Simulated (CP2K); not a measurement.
**SnSiNH7 (SMILES N[SiH2][SnH3]) at GFN0-xTB**

Aim: the energy change on altering one bond length of SnSiNH7 at GFN0-xTB, from 2 runs. 

Program for the calculation: CP2K 2026.2.

1 further run of the same task is left out (set aside as unsound or not needed).

## (1) The molecule

SnSiNH7: 10 atoms, total charge 0, spin state singlet. As SMILES, `N[SiH2][SnH3]`. Geometry: a GFN2-xTB relaxation, a rough one for these elements and not checked as a minimum. This is one conformer, not always the lowest.

Bond lengths: N1–Si2 1.710 Å, Si2–Sn3 2.512 Å, N1–H4 1.007 Å, N1–H5 1.006 Å, Si2–H6 1.454 Å, Si2–H7 1.464 Å, Sn3–H8 1.680 Å, Sn3–H9 1.673 Å, Sn3–H10 1.672 Å. Some angles: N1–Si2–Sn3 105.1°, N1–Si2–H6 106.6°, N1–Si2–H7 117.0°, Sn3–Si2–H6 110.5°, Sn3–Si2–H7 107.6°, Si2–N1–H4 119.9°, Si2–N1–H5 119.0°, Si2–Sn3–H8 116.3°, Si2–Sn3–H9 117.9°, Si2–Sn3–H10 115.4°.

## (2) The energy at GFN0-xTB

The input, molecule.pdb:

```
HETATM    1 N    MOL A   1      -1.541   0.539  -0.860  1.00  0.00           N
HETATM    2 Si   MOL A   1       0.092   0.909  -0.513  1.00  0.00          SI
HETATM    3 Sn   MOL A   1       0.873  -0.935   1.003  1.00  0.00          SN
HETATM    4 H    MOL A   1      -1.800  -0.400  -1.117  1.00  0.00           H
HETATM    5 H    MOL A   1      -2.092   1.203  -1.378  1.00  0.00           H
HETATM    6 H    MOL A   1       0.089   2.181   0.191  1.00  0.00           H
HETATM    7 H    MOL A   1       1.015   0.969  -1.648  1.00  0.00           H
HETATM    8 H    MOL A   1       0.735  -2.499   0.406  1.00  0.00           H
HETATM    9 H    MOL A   1       0.137  -1.083   2.498  1.00  0.00           H
HETATM   10 H    MOL A   1       2.492  -0.884   1.418  1.00  0.00           H
END
```

The input, qs.inp:

```
&GLOBAL
  PROJECT_NAME qs
  RUN_TYPE ENERGY
  PRINT_LEVEL MEDIUM
&END

&FORCE_EVAL
  METHOD Quickstep
  &DFT
    CHARGE 0
    MULTIPLICITY 1
    &QS
      METHOD XTB
      EPS_DEFAULT 1.0E-10
      &XTB
        GFN_TYPE 0
        CHECK_ATOMIC_CHARGES F
      &END
    &END
    &POISSON
      PERIODIC NONE
      POISSON_SOLVER ANALYTIC
    &END
    &SCF
      SCF_GUESS ATOMIC
      EPS_SCF 1.0E-06
      MAX_SCF 150
      ADDED_MOS 4
      &DIAGONALIZATION
        ALGORITHM STANDARD
      &END
      &MIXING
        METHOD DIRECT_P_MIXING
        ALPHA 0.4
      &END
      &SMEAR ON
        METHOD FERMI_DIRAC
        ELECTRONIC_TEMPERATURE [K] 300
      &END
    &END
    &PRINT
      &MOMENTS
        PERIODIC F
        REFERENCE COM
        MAX_MOMENT 1
      &END
      &MO ON
        ENERGIES T
        OCCUPATION_NUMBERS T
        NDIGITS 6
        &EACH
          QS_SCF 0
        &END
        ADD_LAST NUMERIC
      &END
      &HIRSHFELD OFF
      &END
    &END
  &END
  # structure
  &SUBSYS
    &CELL
      ABC [angstrom] 12.6 12.7 12.1
      PERIODIC NONE
    &END
    &TOPOLOGY
      COORD_FILE_NAME molecule.pdb
      COORD_FILE_FORMAT PDB
      CONN_FILE_FORMAT OFF
      &CENTER_COORDINATES
      &END
    &END
  &END
&END
```

The run is started by

```
$ OMP_NUM_THREADS=1 cp2k.psmp -i qs.inp -o qs.out
```

Output:

```text
CP2K| version string:                                       CP2K version 2026.2
[...]
 GLOBAL| Method name                                                        CP2K
[...]
 GLOBAL| Run type                                                         ENERGY
[...]
                             - Atoms:                                         10
[...]
                             - Spherical basis functions:                     36
[...]
 Number of electrons:                                                         20
[...]
  Fermi energy:                                                -0.27629525682516
[...]
 TB_DIPOLE| Moment [Debye]         -1.37481049       3.04258797      -3.07363435
 TB_DIPOLE| Derivative [a.u.]       0.00000000       0.00000000       0.00000000
[...]
 ENERGY| Total FORCE_EVAL ( QS ) energy [hartree]            -11.104643137358808
[...]
```

Run time: 0.26 s. Hardware: 1 thread of Arm Neoverse V1, shared host.

## (3) The distorted shape, same level

The input, molecule.pdb:

```
HETATM    1 N    MOL A   1      -1.516   0.633  -0.834  1.00  0.00           N
HETATM    2 Si   MOL A   1       0.117   1.002  -0.487  1.00  0.00          SI
HETATM    3 Sn   MOL A   1       0.899  -0.841   1.028  1.00  0.00          SN
HETATM    4 H    MOL A   1      -1.800  -0.400  -1.117  1.00  0.00           H
HETATM    5 H    MOL A   1      -2.066   1.297  -1.352  1.00  0.00           H
HETATM    6 H    MOL A   1       0.115   2.275   0.217  1.00  0.00           H
HETATM    7 H    MOL A   1       1.041   1.063  -1.622  1.00  0.00           H
HETATM    8 H    MOL A   1       0.761  -2.405   0.432  1.00  0.00           H
HETATM    9 H    MOL A   1       0.163  -0.989   2.524  1.00  0.00           H
HETATM   10 H    MOL A   1       2.518  -0.790   1.444  1.00  0.00           H
END
```

The input, mol.inp:

```
&GLOBAL
  PROJECT mol
  RUN_TYPE ENERGY
  PRINT_LEVEL MEDIUM
&END GLOBAL

&FORCE_EVAL
  METHOD QUICKSTEP
  &DFT
    &QS
      METHOD XTB
      EPS_DEFAULT 1.0E-10
      &XTB
        GFN_TYPE 0
        CHECK_ATOMIC_CHARGES F
      &END XTB
    &END QS
    &POISSON
      PERIODIC NONE
      POISSON_SOLVER ANALYTIC
    &END POISSON
    &SCF
      SCF_GUESS ATOMIC
      EPS_SCF 1.0E-06
      MAX_SCF 150
      ADDED_MOS 4
      &DIAGONALIZATION
        ALGORITHM STANDARD
      &END DIAGONALIZATION
      &MIXING
        METHOD DIRECT_P_MIXING
        ALPHA 0.4
      &END MIXING
      &SMEAR ON
        METHOD FERMI_DIRAC
        ELECTRONIC_TEMPERATURE [K] 300
      &END SMEAR
    &END SCF
    &PRINT
      &MOMENTS
        PERIODIC F
        REFERENCE COM
        MAX_MOMENT 1
      &END MOMENTS
      &MO ON
        ENERGIES T
        OCCUPATION_NUMBERS T
        NDIGITS 6
        &EACH
          QS_SCF 0
        &END EACH
        ADD_LAST NUMERIC
      &END MO
      &HIRSHFELD OFF
      &END HIRSHFELD
    &END PRINT
  &END DFT
  &SUBSYS
    ! box in angstrom
    &CELL
      ABC 12.6 12.7 12.1
      PERIODIC NONE
    &END CELL
    &TOPOLOGY
      COORD_FILE_NAME molecule.pdb
      COORD_FILE_FORMAT PDB
      CONN_FILE_FORMAT OFF
      &CENTER_COORDINATES
      &END CENTER_COORDINATES
    &END TOPOLOGY
  &END SUBSYS
&END FORCE_EVAL
```

The run is started by

```
$ OMP_NUM_THREADS=1 cp2k.psmp mol.inp > mol.out
```

Output:

```text
CP2K| version string:                                       CP2K version 2026.2
[...]
 GLOBAL| Method name                                                        CP2K
[...]
 GLOBAL| Run type                                                         ENERGY
[...]
                             - Atoms:                                         10
[...]
                             - Spherical basis functions:                     36
[...]
 Number of electrons:                                                         20
[...]
  Fermi energy:                                                -0.27840586057044
[...]
 TB_DIPOLE| Moment [Debye]         -1.45245291       2.97550163      -3.12855079
 TB_DIPOLE| Derivative [a.u.]       0.00000000       0.00000000       0.00000000
[...]
 ENERGY| Total FORCE_EVAL ( QS ) energy [hartree]            -11.099508394837038
[...]
```

Wall time 0.26 s (1 thread of Arm Neoverse V1, shared host).

## (4) Summary of results

At GFN0-xTB:

| quantity | value |
| --- | --- |
| first shape: total energy | -11.10464 Eh |
| first shape: dipole moment (from atomic charges alone) | 4.54 D |
| first shape: HOMO energy | -11.98 eV |
| first shape: LUMO energy | -6.62 eV |
| first shape: HOMO–LUMO gap | 5.36 eV |
| first shape: dispersion energy | -7.19 kJ/mol |
| distorted shape: total energy | -11.09951 Eh |
| distorted shape: dipole moment (from atomic charges alone) | 4.56 D |
| distorted shape: HOMO energy | -11.98 eV |
| distorted shape: LUMO energy | -6.68 eV |
| distorted shape: HOMO–LUMO gap | 5.30 eV |
| distorted shape: dispersion energy | -7.13 kJ/mol |
| energy change with the N1–H4 bond stretched from 1.007 to 1.108 Å | 0.140 eV |

In words: With the N1–H4 bond stretched from 1.007 to 1.108 Å the energy rises by 0.14 eV (13.5 kJ/mol). The first shape isn't relaxed at this level, so the change isn't measured from a minimum. The dipole (first shape) comes from point charges on the atoms alone, without atomic dipoles, so it is partial. The dipole (distorted shape) comes from point charges on the atoms alone, without atomic dipoles, so it is partial.
